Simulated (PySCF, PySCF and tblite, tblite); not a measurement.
# C₄H₄BrNSe₂: a path driven as rotation about a bond, and NMR exchange, part 2 of 2

PySCF and tblite. Atoms count from 0. Earlier steps stand in the parts before.

### 10 Shieldings, start: PBE0/pcSseg-1 in tetrahydrofuran

The job: settings as JSON, then the geometry in Å.

```
{"job": {"kind": "nmr", "xc": "PBE0", "basis": "pcSseg-1", "solvent": "tetrahydrofuran", "pop": false}, "charge": 0, "multiplicity": 1}
C     -1.939592     0.651995    -0.259007
C     -1.651025     0.302103     0.978220
Br    -2.452495     1.124458     2.489703
Se    -0.427786    -1.062502     1.586021
Se     0.394438    -1.938286    -0.349207
C      2.036531    -0.794850    -0.611651
C      1.649107     0.563411    -0.819691
N      1.292621     1.640203    -0.967615
H     -2.643595     1.435494    -0.479292
H     -1.466190     0.167668    -1.098367
H      2.546463    -1.197679    -1.488018
H      2.662723    -0.892700     0.277000
```

The log of the run:

```text
coarse grid: 57728 points
cycle   1  E = -7584.8037335993  dE = -2.139e+00  |g| = 1.262e+00  |ddm| = 3.962e+00
cycle   2  E = -7584.6722350083  dE =  1.315e-01  |g| = 1.150e+00  |ddm| = 1.252e+00
cycle   3  E = -7584.8210949120  dE = -1.489e-01  |g| = 5.831e-01  |ddm| = 1.127e+00
cycle   4  E = -7584.8926849395  dE = -7.159e-02  |g| = 1.185e-01  |ddm| = 3.955e-01
cycle   5  E = -7584.8945435463  dE = -1.859e-03  |g| = 3.663e-02  |ddm| = 1.095e-01
cycle   6  E = -7584.8948608475  dE = -3.173e-04  |g| = 1.038e-02  |ddm| = 3.407e-02
cycle   7  E = -7584.8948814751  dE = -2.063e-05  |g| = 3.552e-03  |ddm| = 1.186e-02
cycle   8  E = -7584.8948848754  dE = -3.400e-06  |g| = 6.131e-04  |ddm| = 3.856e-03
final grid: 116536 points
cycle   9  E = -7584.8948317045  dE =  3.223e-08  |g| = 8.441e-04  |ddm| = 1.950e-03
cycle  10  E = -7584.8948313432  dE =  3.613e-07  |g| = 1.536e-03  |ddm| = 1.667e-03
cycle  11  E = -7584.8948318515  dE = -5.084e-07  |g| = 2.220e-04  |ddm| = 1.086e-03
cycle  12  E = -7584.8948318621  dE = -1.055e-08  |g| = 2.889e-05  |ddm| = 1.795e-04
cycle  13  E = -7584.8948318623  dE = -1.710e-10  |g| = 5.020e-06  |ddm| = 2.935e-05
converged SCF energy = -7584.8948318623

GIAO shielding tensors (ppm)
atom      isotropic    diamagn.    paramagn.     s11        s22        s33       span
  0 C       58.573     252.897    -194.325    -61.399     76.531    160.586    221.985
  1 C       38.589     255.546    -216.957    -49.371     78.840     86.299    135.670
  2 Br    1946.732    3120.916   -1174.184   1393.649   1607.703   2838.845   1445.196
  3 Se    1295.731    2995.643   -1699.911   1028.060   1117.525   1741.609    713.549
  4 Se    1273.682    2998.002   -1724.320    995.359   1176.357   1649.329    653.970
  5 C      161.852     250.387     -88.535    137.187    165.411    182.958     45.771
  6 C       59.180     261.850    -202.670    -64.670    -47.416    289.625    354.295
  7 N      -24.976     341.368    -366.344   -189.154   -171.505    285.731    474.885
  8 H       25.129      28.582      -3.454     21.214     22.754     31.418     10.204
  9 H       24.327      31.820      -7.494     20.807     22.781     29.392      8.585
 10 H       28.456      26.366       2.091     22.237     25.237     37.895     15.658
 11 H       27.922      27.430       0.492     22.788     26.181     34.799     12.012
```

Wall time 53 s (1 thread of Arm Neoverse V1, shared host); peak memory 1.2 GiB.

Key values: HOMO -6.91 eV, LUMO -1.50 eV; dipole 4.28 D.

### 11 Single-point energy, saddle of leg 1: PBE0/pcSseg-1 in tetrahydrofuran

The job: settings as JSON, then the geometry in Å.

```
{"job": {"kind": "sp", "xc": "PBE0", "basis": "pcSseg-1", "solvent": "tetrahydrofuran", "pop": false}, "charge": 0, "multiplicity": 1}
C     -2.776344     0.240089     0.024666
C     -1.971436     0.527222     1.033580
Br    -2.608962     1.352113     2.624365
Se    -0.100938     0.219110     1.192401
Se     0.281271    -0.772202    -0.891662
C      2.259175    -0.877781    -0.711542
C      2.812331     0.432996    -0.556815
N      3.220428     1.492153    -0.421292
H     -3.827714     0.468728     0.059188
H     -2.400701    -0.231446    -0.871793
H      2.616149    -1.345477    -1.632021
H      2.496741    -1.505505     0.150925
```

The log of the run:

```text
coarse grid: 57728 points
cycle   1  E = -7584.7921432491  dE = -2.135e+00  |g| = 1.259e+00  |ddm| = 3.921e+00
cycle   2  E = -7584.6584022141  dE =  1.337e-01  |g| = 1.151e+00  |ddm| = 1.239e+00
cycle   3  E = -7584.8095711412  dE = -1.512e-01  |g| = 5.827e-01  |ddm| = 1.125e+00
cycle   4  E = -7584.8810833043  dE = -7.151e-02  |g| = 1.163e-01  |ddm| = 3.915e-01
cycle   5  E = -7584.8827921720  dE = -1.709e-03  |g| = 3.953e-02  |ddm| = 1.068e-01
cycle   6  E = -7584.8831619430  dE = -3.698e-04  |g| = 9.869e-03  |ddm| = 3.469e-02
cycle   7  E = -7584.8831799581  dE = -1.802e-05  |g| = 3.259e-03  |ddm| = 1.102e-02
cycle   8  E = -7584.8831828146  dE = -2.857e-06  |g| = 6.316e-04  |ddm| = 3.511e-03
final grid: 116536 points
cycle   9  E = -7584.8831591561  dE =  8.920e-08  |g| = 9.287e-04  |ddm| = 1.613e-03
cycle  10  E = -7584.8831587060  dE =  4.501e-07  |g| = 1.686e-03  |ddm| = 1.992e-03
cycle  11  E = -7584.8831593446  dE = -6.387e-07  |g| = 2.384e-04  |ddm| = 1.265e-03
cycle  12  E = -7584.8831593565  dE = -1.191e-08  |g| = 3.279e-05  |ddm| = 1.895e-04
cycle  13  E = -7584.8831593567  dE = -1.819e-10  |g| = 3.837e-06  |ddm| = 2.850e-05
converged SCF energy = -7584.8831593567
```

Run time: 26 s. Hardware: 1 thread of Arm Neoverse V1, shared host; peak memory 0.97 GiB.

This run: HOMO -6.31 eV, LUMO -1.93 eV; dipole 5.04 D.

### 12 Shieldings, end: PBE0/pcSseg-1 in tetrahydrofuran

The job: settings as JSON, then the geometry in Å.

```
{"job": {"kind": "nmr", "xc": "PBE0", "basis": "pcSseg-1", "solvent": "tetrahydrofuran", "pop": false}, "charge": 0, "multiplicity": 1}
C     -2.268942    -0.326153     0.238134
C     -1.737044     0.731245     0.821993
Br    -2.448327     1.475363     2.418978
Se    -0.190148     1.756206     0.277384
Se     0.435463     0.729232    -1.655422
C      1.700111    -0.675512    -0.947703
C      2.732890    -0.059090    -0.177381
N      3.532664     0.466079     0.448740
H     -3.139738    -0.819295     0.634156
H     -1.850284    -0.721587    -0.674664
H      2.111565    -1.174596    -1.826414
H      1.126837    -1.378142    -0.339216
```

The log of the run:

```text
coarse grid: 57728 points
cycle   1  E = -7584.8056505612  dE = -2.149e+00  |g| = 1.261e+00  |ddm| = 3.967e+00
cycle   2  E = -7584.6795031897  dE =  1.261e-01  |g| = 1.138e+00  |ddm| = 1.239e+00
cycle   3  E = -7584.8237841968  dE = -1.443e-01  |g| = 5.757e-01  |ddm| = 1.116e+00
cycle   4  E = -7584.8935110003  dE = -6.973e-02  |g| = 1.177e-01  |ddm| = 3.928e-01
cycle   5  E = -7584.8953294449  dE = -1.818e-03  |g| = 3.684e-02  |ddm| = 1.085e-01
cycle   6  E = -7584.8956508851  dE = -3.214e-04  |g| = 1.022e-02  |ddm| = 3.409e-02
cycle   7  E = -7584.8956709621  dE = -2.008e-05  |g| = 3.451e-03  |ddm| = 1.181e-02
cycle   8  E = -7584.8956741766  dE = -3.215e-06  |g| = 5.967e-04  |ddm| = 3.769e-03
final grid: 116536 points
cycle   9  E = -7584.8956683691  dE =  3.658e-08  |g| = 8.611e-04  |ddm| = 1.997e-03
cycle  10  E = -7584.8956679892  dE =  3.799e-07  |g| = 1.564e-03  |ddm| = 1.725e-03
cycle  11  E = -7584.8956685246  dE = -5.354e-07  |g| = 2.243e-04  |ddm| = 1.126e-03
cycle  12  E = -7584.8956685352  dE = -1.064e-08  |g| = 3.128e-05  |ddm| = 1.790e-04
cycle  13  E = -7584.8956685354  dE = -1.728e-10  |g| = 4.969e-06  |ddm| = 3.084e-05
converged SCF energy = -7584.8956685354

GIAO shielding tensors (ppm)
atom      isotropic    diamagn.    paramagn.     s11        s22        s33       span
  0 C       59.815     251.719    -191.904    -58.089     77.116    160.417    218.506
  1 C       35.072     255.162    -220.090    -55.594     74.038     86.771    142.366
  2 Br    1939.522    3120.670   -1181.148   1371.641   1601.125   2845.798   1474.157
  3 Se    1305.175    2995.953   -1690.778   1039.846   1066.483   1809.196    769.351
  4 Se    1257.918    2996.719   -1738.801    980.204   1178.965   1614.586    634.382
  5 C      164.201     247.946     -83.745    137.890    171.605    183.108     45.218
  6 C       60.220     259.850    -199.629    -61.819    -48.366    290.846    352.665
  7 N      -20.483     340.659    -361.141   -184.754   -169.486    292.792    477.546
  8 H       25.090      27.776      -2.685     21.449     22.410     31.412      9.963
  9 H       24.752      30.665      -5.913     20.698     22.897     30.663      9.965
 10 H       28.531      25.624       2.907     21.718     25.750     38.124     16.407
 11 H       27.883      28.981      -1.098     21.907     27.456     34.286     12.379
```

Run time: 54 s. Hardware: 1 thread of Arm Neoverse V1, shared host; peak memory 1.2 GiB.

Key values: HOMO -7.00 eV, LUMO -1.50 eV; dipole 5.76 D.

### 13 Second level: PBE0/pcSseg-1 + D3(BJ), IEF-PCM tetrahydrofuran

The job: settings as JSON, then the geometry in Å.

```
{"job": {"smiles": "C=C(Br)[Se][Se]CC#N", "charge": 0, "mult": 1, "motion": "rotation", "what": "dichalcogenide", "atoms": [3, 4], "drives": [{"terms": [["t", [1, 3, 4, 5], 1.0]], "by": 180, "n": 12}], "study": "path", "level": {"kind": "nmr", "xc": "PBE0", "basis": "pcSseg-1", "solvent": "tetrahydrofuran", "wide": true}, "fields": [80, 360, 700], "first": 1, "seed": 819, "kind": "pathvar"}, "charge": 0, "multiplicity": 1}
C     -1.939592     0.651995    -0.259007
C     -1.651025     0.302103     0.978220
Br    -2.452495     1.124458     2.489703
Se    -0.427786    -1.062502     1.586021
Se     0.394438    -1.938286    -0.349207
C      2.036531    -0.794850    -0.611651
C      1.649107     0.563411    -0.819691
N      1.292621     1.640203    -0.967615
H     -2.643595     1.435494    -0.479292
H     -1.466190     0.167668    -1.098367
H      2.546463    -1.197679    -1.488018
H      2.662723    -0.892700     0.277000
```

The log of the run:

```text
stationary points (kcal/mol above the start)
  n  kind          group   xTB      DFT    lowest mode
  0  minimum      C1       0.00     0.00      15.7
  1  saddle       C1       4.17     7.97     -18.8
  2  minimum      C1       1.13    -0.08      17.6

GFN2-xTB energies: T/K, barrier G, reaction G (kcal/mol), k forward, k back (1/s)
 150.00     4.36     1.04   1.39e+06   4.62e+07
 200.00     4.50     1.03   5.03e+07   6.79e+08
 250.00     4.66     1.03   4.38e+08   3.47e+09
 298.15     4.83     1.02   1.79e+09      1e+10
 350.00     5.02     1.02   5.33e+09   2.29e+10
 400.00     5.22     1.01   1.17e+10   4.18e+10
 500.00     5.64     1.01   3.57e+10   9.82e+10

PBE0/pcSseg-1 + D3(BJ), IEF-PCM dichloromethane energies: T/K, barrier G, reaction G (kcal/mol), k forward, k back (1/s)
 150.00     8.10    -0.18       4.95        2.7
 200.00     8.24    -0.19   4.11e+03   2.55e+03
 250.00     8.40    -0.20   2.36e+05   1.58e+05
 298.15     8.57    -0.20   3.25e+06    2.3e+06
 350.00     8.76    -0.21   2.46e+07   1.82e+07
 400.00     8.96    -0.21   1.06e+08    8.1e+07
 500.00     9.38    -0.22   8.28e+08   6.64e+08

PBE0/pcSseg-1 + D3(BJ), IEF-PCM tetrahydrofuran energies: T/K, barrier G, reaction G (kcal/mol), k forward, k back (1/s)
 150.00     8.16    -0.17       4.07       2.33
 200.00     8.30    -0.18   3.55e+03   2.28e+03
 250.00     8.46    -0.18    2.1e+05   1.45e+05
 298.15     8.63    -0.19   2.94e+06   2.14e+06
 350.00     8.82    -0.20   2.26e+07   1.71e+07
 400.00     9.02    -0.20   9.85e+07   7.66e+07
 500.00     9.44    -0.21    7.8e+08   6.35e+08
```

Run time: 5.3 min. Hardware: 1 thread of Arm Neoverse V1, shared host; peak memory 1.2 GiB. This counts the runs that the step sums up.

Barriers by level (kcal/mol; entropies in cal/(mol K)). Zero-point and thermal terms come from xTB in every row. ΔG‡ leaves symmetry out; the rate counts one path; effective ΔG‡, where given, is the barrier that would give that rate by Eyring's equation alone:

```
                                          level   ΔE‡  with zero-point   ΔH‡   ΔS‡  ΔG‡ (298 K)  ΔE of reaction  k at 298 K (1/s)  effective ΔG‡
                                       GFN2-xTB  4.17             4.10  3.56  -4.2         4.83            1.13           1.8e+09           4.83
PBE0/pcSseg-1 + D3(BJ), IEF-PCM dichloromethane  7.91             7.84  7.30  -4.2         8.57           -0.09           3.2e+06           8.57
PBE0/pcSseg-1 + D3(BJ), IEF-PCM tetrahydrofuran  7.97             7.90  7.36  -4.2         8.63           -0.08           2.9e+06           8.63
```

### 14 What came out

The summary covers parts 1 to 2.

| quantity | value |
| --- | --- |
| barrier (PBE0/pcSseg-1 + D3(BJ), IEF-PCM dichloromethane) | ΔE‡ 7.9, ΔG‡(298 K) 8.6 kcal/mol |
| barrier (GFN2-xTB) | ΔE‡ 4.2 kcal/mol |
| rate at 298 K | 3.2e+06 s⁻¹ |
| end of the path | -0.1 kcal/mol from the start |

In words: DFT puts the top 7.9 kcal/mol above the start (xTB: 4.2); the rate from the DFT barrier is 3.2e+06 s⁻¹ at 298 K. An error of 1.4 kcal/mol changes that rate tenfold.
